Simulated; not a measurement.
# Zr3Al2N5: from a guess to a relaxed structure, part 2 of 3

Where does this trial cell of Zr3Al2N5 go when cell and atoms are let free?

DFT PBE, scalar-relativistic, plane waves, PAW.

**3. A loose first relaxation**

Contents of input.yaml:

```yaml
crystal:
  lattice:
    - [-1.67702818, 1.67702818, 11.85837995]
    - [1.67702818, -1.67702818, 11.85837995]
    - [1.67702818, 1.67702818, -11.85837995]
  atoms:
    - { symbol: Zr, position: [0.0, 0.0, 0.0] }
    - { symbol: Zr, position: [0.6, 0.6, 0.0] }
    - { symbol: Zr, position: [0.4, 0.4, 0.0] }
    - { symbol: Al, position: [0.2, 0.2, 0.0] }
    - { symbol: Al, position: [0.8, 0.8, 0.0] }
    - { symbol: "N", position: [0.1, 0.1, 0.0] }
    - { symbol: "N", position: [0.7, 0.7, 0.0] }
    - { symbol: "N", position: [0.3, 0.3, 0.0] }
    - { symbol: "N", position: [0.9, 0.9, 0.0] }
    - { symbol: "N", position: [0.5, 0.5, 0.0] }
basis:
  ecutwfc: 420
kpoints:
  mp_grid: { grid: [8, 8, 8] }
hamiltonian:
  xc: pbe
scf:
  occupations: { method: gaussian, width: 0.1 }
  lower_state_search: "off"
output:
  forces: true
  stress: true
  eigenvalues: true
relax:
  adjacent_minimum: "off"
  f_tol: 0.04
  max_steps: 70
  cell: { stress_tol: 0.4 }
```

Command:

```sh
$ dft run input.yaml --threads 4 --pin off --max-ram 8192MiB --backend cpu --events-out ev --progress --plain --runs-dir out
```

The log of the run:

```text
Warning: RAYON_NUM_THREADS=4 ignored (pool sized by the plan → 4); use --threads N
basis.fft_grid_basis auto: the FFT boxes are laid along the combinations [[1, 0, 1], [0, 1, 1], [0, 0, 1]] of the cell's own vectors, 3.354, 3.354 and 12.093 Å long. The dense box has 24×24×81 points. Along the cell's own vectors, as sized, it would have 81×81×81, 11.39 times as many. Of the 16 symmetry operations that the crystal satisfies within crystal.symmetry.tolerance (time reversal apart; of a slab, those that keep its plane) the dense box along the cell's own vectors carries 16, and the one as laid loses 12 of those. basis.fft_grid_basis: typed keeps the cell's own vectors: state it where this run's energies or levels are differenced outside the engine with another run's, or held beside a run that keeps those vectors.
Engine: dft, aarch64-unknown-linux-gnu
Pseudopotentials: kind: paw
Pseudopotential: Zr, paw, valence charge 12, recommended cutoff 420 eV (normal), Zr.paw
Pseudopotential: Al, paw, valence charge 3, recommended cutoff 420 eV (normal), Al.paw
Pseudopotential: N, paw, valence charge 5, recommended cutoff 420 eV (normal), N.paw
Functional definition: PBE
  parameter kappa = 0.804
  parameter beta = 0.06672455060314922
  exchange = pbe_x(kappa = kappa, mu = beta*pi^2/3)
  correlation = pbe_c(beta = beta)
Crystal: 10 atoms, lattice volume = 133.403 Å³
Basis set: ecut = 420 eV, 2595 PW (Γ), FFT grids on a1+a3, a2+a3, a3, exchange–correlation on 48×48×162 points (8 copies of the dense FFT grid, shifted against one another)
Bands: 44, of which v1, the nominal top of the filled ones, is band 34 counted from 1 (33 counted from 0)
Symmetry: 16 space group operations
Space group: I4/mmm (ITA 139), of the structure as read, at distance tolerance 5.1e-5 Å
k-points: 59 of 512
Non-local potential: Zr, projectors of the file, l = 0: 3, l = 1: 2, l = 2: 2, l = 3: 2
Non-local potential: Al, projectors of the file, l = 0: 2, l = 1: 2, l = 2: 1
Non-local potential: N, projectors of the file, l = 0: 2, l = 1: 2, l = 2: 1
PAW form: soft (Blöchl's): semilocal exchange-correlation on the pseudo side does not see the compensation charge
PAW one-centre angular grid: Zr, 590 points (default); XC on 64 Gauss nodes
PAW one-centre angular grid: Al, 110 points (default); XC on 64 Gauss nodes
PAW one-centre angular grid: N, 110 points (default); XC on 64 Gauss nodes
Initial density: superposition of atomic densities (neutral atoms: chi_scale 0, normalization atom), corrected by the library's trained network
Initial wavefunctions: pseudopotential atomic-orbital guess
Functional: x = pbe(κ = 0.804, μ = 0.2195149727645171), c = pbe(β = 0.06672455060314922)
SCF iter   1: F=—  HF=-15557.000164 eV  |F-HF|=—  |Δ(HF+E_count)|=         —  Δρ=7.72e-3  dr2=9.97e-1  ethr=1.77e-3  ⟨swp⟩=5.3  Hψ=10359  notcnv=0
preconditioner: auto → Kerker (q_TF=auto, 2.432 Å⁻¹)  [metal: Δε(μ)=0.024 eV  Ē_g=8.652 eV  σ=0.100 eV  W_gap=0.14  n_scr=32 (ndim 8)  ℏωp=21.1 eV  f_vac=0.000  D(μ)=4.61/eV (n_scr^D=32)]
SCF iter   2: F=—  HF=-15556.951251 eV  |F-HF|=—  |Δ(HF+E_count)|=   4.89e-2  Δρ=4.00e-3  dr2=4.11e-1  ethr=1.49e-3  ⟨swp⟩=1.0  Hψ=3068  notcnv=0  defer=2
SCF iter   3: F=—  HF=-15556.921378 eV  |F-HF|=—  |Δ(HF+E_count)|=   2.99e-2  Δρ=2.96e-3  dr2=1.59e-1  ethr=6.14e-4  ⟨swp⟩=1.0  Hψ=2381  notcnv=0  defer=7
SCF iter   4: F=—  HF=-15556.905306 eV  |F-HF|=—  |Δ(HF+E_count)|=   1.61e-2  Δρ=1.28e-3  dr2=5.06e-3  ethr=2.38e-4  ⟨swp⟩=1.9  Hψ=2654  notcnv=0  defer=12
SCF iter   5: F=—  HF=-15556.904680 eV  |F-HF|=—  |Δ(HF+E_count)|=   6.26e-4  Δρ=7.34e-4  dr2=9.30e-4  ethr=7.56e-6  ⟨swp⟩=2.3  Hψ=4009  notcnv=0  defer=122
SCF iter   6: F=—  HF=-15556.904539 eV  |F-HF|=—  |Δ(HF+E_count)|=   1.41e-4  Δρ=2.49e-4  dr2=1.58e-4  ethr=1.39e-6  ⟨swp⟩=2.0  Hψ=3606  notcnv=0  defer=122
SCF iter   7: F=—  HF=-15556.904517 eV  |F-HF|=—  |Δ(HF+E_count)|=   2.21e-5  Δρ=8.42e-5  dr2=1.66e-5  ethr=2.36e-7  ⟨swp⟩=2.0  Hψ=3310  notcnv=0  defer=122
SCF iter   8: F=—  HF=-15556.904317 eV  |F-HF|=—  |Δ(HF+E_count)|=   2.00e-4  Δρ=2.12e-5  dr2=8.34e-7  ethr=2.47e-8  ⟨swp⟩=2.1  Hψ=3551  notcnv=0  defer=122
SCF iter   9: F=—  HF=-15556.904317 eV  |F-HF|=—  |Δ(HF+E_count)|=   6.42e-8  Δρ=1.37e-5  dr2=4.38e-7  ethr=1.24e-9  ⟨swp⟩=2.0  Hψ=3641  notcnv=0  defer=122
SCF iter  10: F=-15556.904317 eV  HF=-15556.904317 eV  |F-HF|=1.89e-8  |Δ(HF+E_count)|=   5.42e-8  Δρ=3.76e-6  dr2=2.97e-8  ethr=1.49e-10  ⟨swp⟩=9.0  Hψ=10711  notcnv=0
SCF 1 converged in 10 iterations: F = -15556.904317 eV  dr2 = 2.97e-8
relax step   1: F+E_penalty+E_count = -15556.90431708 eV  Δ(F+E_penalty+E_count) = +0.000e0 eV  max|allowed force component| = 1.203e0 eV/Å  Δτ_max = 0.0000 Å  P = -27.951 GPa  Ω = 133.403 Å³  (10 SCF iters, dr2 threshold 1.00e-7 eV, accepted)
Crystal: 10 atoms, lattice volume = 114.936 Å³
Basis set: ecut = 420 eV, 2281 PW (Γ), FFT grids on a1+a3, a2+a3, a3, exchange–correlation on 48×48×162 points (8 copies of the dense FFT grid, shifted against one another)
Initial density: handed on by an earlier stage of this run
Initial wavefunctions: those handed on with the density
SCF iter   1: F=—  HF=-15560.302969 eV  |F-HF|=—  |Δ(HF+E_count)|=         —  Δρ=2.44e-2  dr2=5.35e0  ethr=3.10e-3  ⟨swp⟩=9.3  Hψ=10338  notcnv=0
preconditioner: auto → Kerker (q_TF=auto, 2.494 Å⁻¹)  [metal: Δε(μ)=0.040 eV  Ē_g=9.629 eV  σ=0.100 eV  W_gap=0.22  n_scr=32 (ndim 8)  ℏωp=22.7 eV  f_vac=0.000  D(μ)=1.66/eV (n_scr^D=4)]
SCF iter   2: F=—  HF=-15559.966650 eV  |F-HF|=—  |Δ(HF+E_count)|=   3.36e-1  Δρ=1.10e-2  dr2=3.01e0  ethr=3.10e-3  ⟨swp⟩=2.1  Hψ=3495  notcnv=0  defer=103
SCF iter   3: F=—  HF=-15559.730037 eV  |F-HF|=—  |Δ(HF+E_count)|=   2.37e-1  Δρ=8.62e-3  dr2=1.15e0  ethr=3.10e-3  ⟨swp⟩=2.1  Hψ=2986  notcnv=0  defer=107
SCF iter   4: F=—  HF=-15559.577890 eV  |F-HF|=—  |Δ(HF+E_count)|=   1.52e-1  Δρ=5.13e-3  dr2=1.44e-1  ethr=1.71e-3  ⟨swp⟩=2.3  Hψ=3428  notcnv=0  defer=245
SCF iter   5: F=—  HF=-15559.550518 eV  |F-HF|=—  |Δ(HF+E_count)|=   2.74e-2  Δρ=2.02e-3  dr2=1.61e-2  ethr=2.15e-4  ⟨swp⟩=2.1  Hψ=3523  notcnv=0  defer=257
SCF iter   6: F=—  HF=-15559.548049 eV  |F-HF|=—  |Δ(HF+E_count)|=   2.47e-3  Δρ=1.42e-3  dr2=2.83e-3  ethr=2.40e-5  ⟨swp⟩=2.2  Hψ=3596  notcnv=0  defer=238
SCF iter   7: F=—  HF=-15559.547529 eV  |F-HF|=—  |Δ(HF+E_count)|=   5.20e-4  Δρ=3.81e-4  dr2=4.48e-4  ethr=4.22e-6  ⟨swp⟩=2.1  Hψ=3646  notcnv=0  defer=228
SCF iter   8: F=—  HF=-15559.547240 eV  |F-HF|=—  |Δ(HF+E_count)|=   2.88e-4  Δρ=2.00e-4  dr2=9.36e-5  ethr=6.69e-7  ⟨swp⟩=2.0  Hψ=3543  notcnv=0  defer=228
SCF iter   9: F=—  HF=-15559.547230 eV  |F-HF|=—  |Δ(HF+E_count)|=   1.09e-5  Δρ=5.93e-5  dr2=6.78e-6  ethr=1.40e-7  ⟨swp⟩=2.0  Hψ=3360  notcnv=0  defer=228
SCF iter  10: F=-15559.547228 eV  HF=-15559.547228 eV  |F-HF|=6.35e-7  |Δ(HF+E_count)|=   1.16e-6  Δρ=2.47e-5  dr2=9.15e-7  ethr=1.49e-9  ⟨swp⟩=10.7  Hψ=12729  notcnv=0
the search or the solves at the SCF's close seem to have found levels that the self-consistency loop had missed (the run counts 3). By its estimate they hold under 1e-12 electrons; where the run keeps them, the occupations were computed again with them
SCF 2 converged in 10 iterations: F = -15559.547228 eV  dr2 = 9.15e-7
relax step   2: F+E_penalty+E_count = -15559.54722778 eV  Δ(F+E_penalty+E_count) = -2.643e0 eV  max|allowed force component| = 1.533e0 eV/Å  Δτ_max = 0.0714 Å  P = -8.181 GPa  Ω = 114.936 Å³  energy of the carried Pulay correction = +4.259e-2 eV  (10 SCF iters, dr2 threshold 1.00e-6 eV, accepted)
Crystal: 10 atoms, lattice volume = 105.649 Å³
Basis set: ecut = 420 eV, 2087 PW (Γ), FFT grids on a1+a3, a2+a3, a3, exchange–correlation on 48×48×162 points (8 copies of the dense FFT grid, shifted against one another)
iter 1 solved again at ethr=1.09e-3 eV; its pass at ethr=3.10e-3 eV (dr2=7.30e-1 eV) is discarded
SCF iter   1: F=—  HF=-15560.280168 eV  |F-HF|=—  |Δ(HF+E_count)|=         —  Δρ=2.35e-2  dr2=7.33e-1  ethr=1.09e-3  ⟨swp⟩=1.1  Hψ=13335  notcnv=0
preconditioner: auto → Kerker (q_TF=auto, 2.529 Å⁻¹)  [metal: Δε(μ)=0.052 eV  Ē_g=10.290 eV  σ=0.100 eV  W_gap=0.28  n_scr=32 (ndim 8)  ℏωp=23.7 eV  f_vac=0.000  D(μ)=2.67/eV (n_scr^D=14)]
SCF iter   2: F=—  HF=-15560.138998 eV  |F-HF|=—  |Δ(HF+E_count)|=   1.41e-1  Δρ=1.00e-2  dr2=1.73e-1  ethr=1.09e-3  ⟨swp⟩=2.1  Hψ=4016  notcnv=0
SCF iter   3: F=—  HF=-15560.113770 eV  |F-HF|=—  |Δ(HF+E_count)|=   2.52e-2  Δρ=4.57e-3  dr2=6.94e-2  ethr=2.58e-4  ⟨swp⟩=1.0  Hψ=2684  notcnv=0
SCF iter   4: F=—  HF=-15560.105020 eV  |F-HF|=—  |Δ(HF+E_count)|=   8.75e-3  Δρ=1.78e-3  dr2=1.93e-2  ethr=1.04e-4  ⟨swp⟩=1.3  Hψ=2742  notcnv=0
SCF iter   5: F=—  HF=-15560.102985 eV  |F-HF|=—  |Δ(HF+E_count)|=   2.03e-3  Δρ=1.14e-3  dr2=9.24e-3  ethr=2.87e-5  ⟨swp⟩=1.9  Hψ=3123  notcnv=0
SCF iter   6: F=—  HF=-15560.101770 eV  |F-HF|=—  |Δ(HF+E_count)|=   1.22e-3  Δρ=4.34e-4  dr2=8.47e-4  ethr=1.38e-5  ⟨swp⟩=2.0  Hψ=2844  notcnv=0
SCF iter   7: F=—  HF=-15560.101816 eV  |F-HF|=—  |Δ(HF+E_count)|=   4.55e-5  Δρ=1.80e-4  dr2=7.21e-5  ethr=1.26e-6  ⟨swp⟩=2.0  Hψ=3185  notcnv=0  defer=17
SCF iter   8: F=—  HF=-15560.101807 eV  |F-HF|=—  |Δ(HF+E_count)|=   8.82e-6  Δρ=1.08e-4  dr2=1.60e-5  ethr=1.08e-7  ⟨swp⟩=2.0  Hψ=3639  notcnv=0  defer=17
SCF iter   9: F=-15560.101804 eV  HF=-15560.101804 eV  |F-HF|=2.89e-7  |Δ(HF+E_count)|=   2.99e-6  Δρ=2.46e-5  dr2=7.50e-7  ethr=1.49e-9  ⟨swp⟩=8.5  Hψ=12250  notcnv=0
the search or the solves at the SCF's close seem to have found levels that the self-consistency loop had missed (the run counts 3). By its estimate they hold under 1e-12 electrons; where the run keeps them, the occupations were computed again with them
SCF 3 converged in 9 iterations: F = -15560.101804 eV  dr2 = 7.50e-7
relax step   3: F+E_penalty+E_count = -15560.10180352 eV  Δ(F+E_penalty+E_count) = -5.546e-1 eV  max|allowed force component| = 1.990e0 eV/Å  Δτ_max = 0.1956 Å  P = +10.492 GPa  Ω = 105.649 Å³  energy of the carried Pulay correction = +6.650e-2 eV  (9 SCF iters, dr2 threshold 1.00e-6 eV, accepted)
[... 15 lines left out ...]
relax step   4: F+E_penalty+E_count = -15560.32002043 eV  Δ(F+E_penalty+E_count) = -2.182e-1 eV  max|allowed force component| = 5.504e-1 eV/Å  Δτ_max = 0.0910 Å  P = -1.140 GPa  Ω = 110.148 Å³  energy of the carried Pulay correction = +5.469e-2 eV  (9 SCF iters, dr2 threshold 1.00e-6 eV, accepted)
[... 14 lines left out ...]
relax step   5: F+E_penalty+E_count = -15560.36056069 eV  Δ(F+E_penalty+E_count) = -4.054e-2 eV  max|allowed force component| = 3.724e-1 eV/Å  Δτ_max = 0.0483 Å  P = +0.530 GPa  Ω = 109.508 Å³  energy of the carried Pulay correction = +5.634e-2 eV  (9 SCF iters, dr2 threshold 1.00e-6 eV, accepted)
[... 12 lines left out ...]
relax step   6: F+E_penalty+E_count = -15560.36945888 eV  Δ(F+E_penalty+E_count) = -8.898e-3 eV  max|allowed force component| = 1.982e-2 eV/Å  Δτ_max = 0.0176 Å  P = +0.055 GPa  Ω = 109.703 Å³  energy of the carried Pulay correction = +5.583e-2 eV  (8 SCF iters, dr2 threshold 1.00e-6 eV, accepted)
Basis set: ecut = 420 eV, 2129 PW (Γ), FFT grids on a1+a3, a2+a3, a3, exchange–correlation on 48×48×150 points (8 copies of the dense FFT grid, shifted against one another)
Initial wavefunctions: pseudopotential atomic-orbital guess (no wavefunctions were taken with the density)
iter 1 solved again at ethr=1.14e-7 eV; its pass at ethr=3.10e-3 eV (dr2=7.65e-5 eV) is discarded
SCF iter   1: F=—  HF=-15560.346651 eV  |F-HF|=—  |Δ(HF+E_count)|=         —  Δρ=5.51e-4  dr2=4.40e-5  ethr=1.14e-7  ⟨swp⟩=3.1  Hψ=17869  notcnv=0
preconditioner: auto → Kerker (q_TF=auto, 2.513 Å⁻¹)  [metal: Δε(μ)=0.028 eV  Ē_g=10.013 eV  σ=0.100 eV  W_gap=0.15  n_scr=32 (ndim 8)  ℏωp=23.2 eV  f_vac=0.000  D(μ)=2.85/eV (n_scr^D=22)]
SCF iter   2: F=—  HF=-15560.346948 eV  |F-HF|=—  |Δ(HF+E_count)|=   2.97e-4  Δρ=2.83e-4  dr2=1.08e-5  ethr=6.57e-8  ⟨swp⟩=2.0  Hψ=3804  notcnv=0
SCF iter   3: F=—  HF=-15560.346985 eV  |F-HF|=—  |Δ(HF+E_count)|=   3.67e-5  Δρ=7.20e-5  dr2=7.69e-7  ethr=1.61e-8  ⟨swp⟩=2.0  Hψ=3792  notcnv=0
SCF iter   4: F=—  HF=-15560.346988 eV  |F-HF|=—  |Δ(HF+E_count)|=   3.05e-6  Δρ=5.85e-6  dr2=3.30e-8  ethr=1.15e-9  ⟨swp⟩=2.0  Hψ=3870  notcnv=0
SCF iter   5: F=—  HF=-15560.346988 eV  |F-HF|=—  |Δ(HF+E_count)|=   2.57e-9  Δρ=2.15e-6  dr2=7.62e-9  ethr=9.55e-12  ⟨swp⟩=5.7  Hψ=9312  notcnv=0
SCF iter   6: F=-15560.346988 eV  HF=-15560.346988 eV  |F-HF|=2.47e-9  |Δ(HF+E_count)|=   1.10e-9  Δρ=5.52e-7  dr2=2.61e-9  ethr=9.55e-12  ⟨swp⟩=3.9  Hψ=7072  notcnv=0
SCF 7 converged in 6 iterations: F = -15560.346988 eV  dr2 = 2.61e-9
relax step   7: F+E_penalty+E_count = -15560.34698795 eV  Δ(F+E_penalty+E_count) = +2.247e-2 eV  max|allowed force component| = 2.020e-2 eV/Å  Δτ_max = 0.0000 Å  P = -0.330 GPa  Ω = 109.703 Å³  stress off target by 3.34e-1 GPa  SCF on the basis re-selected at this cell (its energy is not comparable with the rows above)  (6 SCF iters)
basis re-selected at this cell: Δ(F+E_penalty+E_count) = +2.247e-2 eV, ΔP = -0.385 GPa vs the last step (what re-selecting the basis moved, of the pressure what is left beyond the Pulay correction that the steps carried, after the strain that the cell walked since its last selection, with what the two solves' SCF thresholds leave and, on support functions, any second-order correction that the steps lacked; it is no measure of the basis error at this ecutwfc). The dense FFT grid was sized anew with the basis: this SCF ran on 24×24×75 points, the steps before it on 24×24×81, so part of this shift can come from that change (see relax.cell in the input reference). This SCF's stress stands 3.34e-1 GPa from its target on what of the cell is left free (relax.cell.stress_tol is 4.00e-1 GPa) and its largest allowed force component is 2.02e-2 eV/Å (relax.f_tol is 4.00e-2 eV/Å): within both
SCF converged after 6 iterations
Free energy (F): -15560.346988 eV
Harris-Foulkes:  -15560.346988 eV  (|F-HF|=2.47e-9)
Internal energy: -15560.332734 eV  (E = F + TS)
E sigma→0 (E₀):  -15560.339861 eV
Entropy (-TS):   -0.014254 eV (-1.425 meV/atom)
Fermi energy:    15.480131 eV
--- Per-component energies (eV) ---
  E_band       = -62.204072
  E_kinetic    = 1721.552113
  E_local      = -3515.660660  (includes V_loc(G=0)·N_el)
  E_nonlocal   = 477.008498
  E_hartree    = 1311.821009
  E_xc         = -876.904994
  E_vxc        = -1029.101060  (∫ρ·V_xc dr)
  E_paw        = -10429.755801  (= ΣΔE_a)
  E_vpaw       = -339.643119  (= ΣTr[D̂ρ^β])
  E_aug_tail   = 0.000543  (compensation charges beyond the density's cutoff)
  E_ewald      = -4248.393441
  E_smearing   = -0.014254  (= −TS)
  E_closure    = -0.000000  (closes the sum)
  Σ components = -15560.346988   (vs F -15560.346988, Δ=0.00e0)
--- Forces (eV/Å), atoms counted from 1 ---
  atom   1  Zr     0.00000000     0.00000000     0.00000000
  atom   2  Zr    -0.00000000    -0.00000000     0.02019544
  atom   3  Zr     0.00000000    -0.00000000    -0.02019544
  atom   4  Al     0.00000000    -0.00000000    -0.01650362
  atom   5  Al    -0.00000000    -0.00000000     0.01650362
  atom   6  N      0.00000000     0.00000000    -0.01824828
  atom   7  N      0.00000000     0.00000000     0.00808860
  atom   8  N     -0.00000000    -0.00000000    -0.00808860
  atom   9  N     -0.00000000    -0.00000000     0.01824828
  atom  10  N     -0.00000000     0.00000000     0.00000000
  max |Σ_I F_I| component: 1.04e-17 eV/Å
--- Stress (GPa, compression-positive) ---
       -0.327494       0.000000       0.000000
        0.000000      -0.327494      -0.000000
        0.000000      -0.000000      -0.333601
  P = ⅓ Tr σ = -0.3295 GPa (-3.295 kbar)
--- Band table (eV; the first three rows and the last of 59) ---
  k-point 0: bands = ["-33.9727", "-33.9201", "-33.7889", "-12.4895", "-12.2231", "-11.9023", "-11.9023", "-11.7781", "-11.7781", "-11.7291", "-11.6017", "-11.6017", "-1.7485", "-0.6517", "-0.4985", "-0.3275", "0.9195", "8.6621", "9.4110", "10.0213", "10.2883", "11.1409", "11.1409", "12.0096", "12.0096", "12.1600", "12.3250", "12.3250", "12.6873", "12.6873", "12.8644", "13.1515", "13.4982", "13.4982", "14.3881", "15.8017", "15.8017", "16.8895", "17.4982", "17.9437", "18.1484", "18.3962", "18.4048", "18.4048"]
  k-point 1: bands = ["-33.9443", "-33.9022", "-33.7815", "-12.4423", "-12.3163", "-12.0017", "-11.9917", "-11.9268", "-11.8628", "-11.7086", "-11.6730", "-11.6396", "-1.4202", "-0.2985", "-0.1239", "-0.0100", "0.9913", "8.7348", "8.7772", "9.6584", "9.7811", "10.3567", "10.7046", "11.0044", "11.1049", "11.1440", "11.3759", "11.7575", "11.8552", "12.7232", "12.7252", "13.0366", "14.2440", "14.6934", "15.3472", "15.7364", "16.7304", "17.3690", "18.0417", "18.1579", "18.3697", "18.9529", "19.2313", "19.4966"]
  k-point 2: bands = ["-33.8778", "-33.8593", "-33.7618", "-12.4368", "-12.3902", "-12.2355", "-12.1463", "-12.1242", "-12.0632", "-11.8427", "-11.7829", "-11.6881", "-0.6274", "0.2380", "0.3452", "0.3856", "1.0169", "8.2798", "8.4377", "9.1273", "9.3260", "9.3474", "9.4225", "9.9632", "10.0954", "10.5532", "10.8268", "11.4096", "11.6606", "11.9368", "12.5576", "12.8357", "13.8996", "16.5675", "16.6179", "17.4333", "17.4828", "17.6735", "18.1642", "18.5154", "18.7556", "19.3154", "19.3436", "19.6221"]
  k-point 58: bands = ["-33.9727", "-33.9201", "-33.7889", "-12.4902", "-12.2217", "-11.9023", "-11.9023", "-11.7781", "-11.7781", "-11.7299", "-11.6017", "-11.6017", "-1.6725", "-0.9561", "-0.3802", "-0.2136", "0.9286", "8.7012", "8.9565", "9.9341", "11.1225", "11.1225", "11.5688", "11.9014", "12.1284", "12.1284", "12.1574", "12.2124", "12.2124", "12.8060", "12.8060", "13.1620", "13.3177", "13.3177", "14.3744", "15.9873", "15.9873", "17.4985", "17.6931", "17.7937", "18.1474", "18.1668", "18.1668", "18.2179"]
--- Relaxed structure (6 steps of the walk, 6 accepted, 1 SCFs on fresh bases) ---
  F+E_penalty+E_count = -15560.34698795 eV   max|allowed force component| = 2.020e-2 eV/Å   (the final SCF, on the basis selected at the relaxed cell)
  cell:  # Å, volume = 109.7033 Å³
    - [-1.5888322225615965, 1.5888322225615965, 10.864347587783984]
    - [1.5888322225615965, -1.5888322225615965, 10.864347587783984]
    - [1.5888322225615965, 1.5888322225615965, -10.864347587783984]
  atoms:
    - { symbol: Zr, position: [1.6914401693615697e-19, 1.6914401693615697e-19, 1.266877035826674e-35] }
    - { symbol: Zr, position: [0.6035409552224276, 0.6035409552224276, 6.320475098918392e-34] }
    - { symbol: Zr, position: [0.39645904477757254, 0.39645904477757254, 7.683442682945476e-34] }
    - { symbol: Al, position: [0.20523541483475757, 0.20523541483475757, -5.054217921138218e-35] }
    - { symbol: Al, position: [0.7947645851652425, 0.7947645851652425, 4.0196214017112625e-35] }
    - { symbol: N, position: [0.11251686249858471, 0.11251686249858471, -4.625307354132885e-34] }
    - { symbol: N, position: [0.7066196658321287, 0.7066196658321287, -6.64126784769055e-34] }
    - { symbol: N, position: [0.29338033416787146, 0.29338033416787146, -6.067877658134469e-34] }
    - { symbol: N, position: [0.8874831375014155, 0.8874831375014155, -4.35217943567241e-34] }
    - { symbol: N, position: [0.5000000000000001, 0.5000000000000001, 3.4079597908726563e-35] }
```

It took 45 s on 4 threads of Arm Neoverse V2, shared host; peak memory 0.65 GiB.

Relaxation path:

```
step  E - E(step 1) (eV/cell)  largest force component (eV/Å)  pressure (GPa)  volume (Å³)
   1                   0.0000                          1.2030          -27.95       133.40
   2                  -2.6429                          1.5329           -8.18       114.94
   3                  -3.1975                          1.9897           10.49       105.65
   4                  -3.4157                          0.5504           -1.14       110.15
   5                  -3.4562                          0.3724            0.53       109.51
   6                  -3.4651                          0.0198            0.06       109.70
   7                  -3.4427                          0.0202           -0.33       109.70
```

Step 1 is the start. Step 7 repeats the geometry before it on a plane-wave basis chosen anew for that cell, so its energy need not be comparable with the rows above.

Lengths and angles in the start's conventional setting:

|  | before | after | change |
| --- | --- | --- | --- |
| a (Å) | 3.354 | 3.178 | -5.3 % |
| b (Å) | 3.354 | 3.178 | -5.3 % |
| c (Å) | 23.717 | 21.729 | -8.4 % |
| volume (Å³/atom) | 13.34 | 10.97 | -17.8 % |
| shortest distance (Å) | 2.372 | 1.915 | -19.2 % |
| space group (0.01 Å) | I4/mmm | I4/mmm | same |

The run keeps the 16 symmetry operations of the start, so it could not have lowered the symmetry.

[end of part 2 of 3]
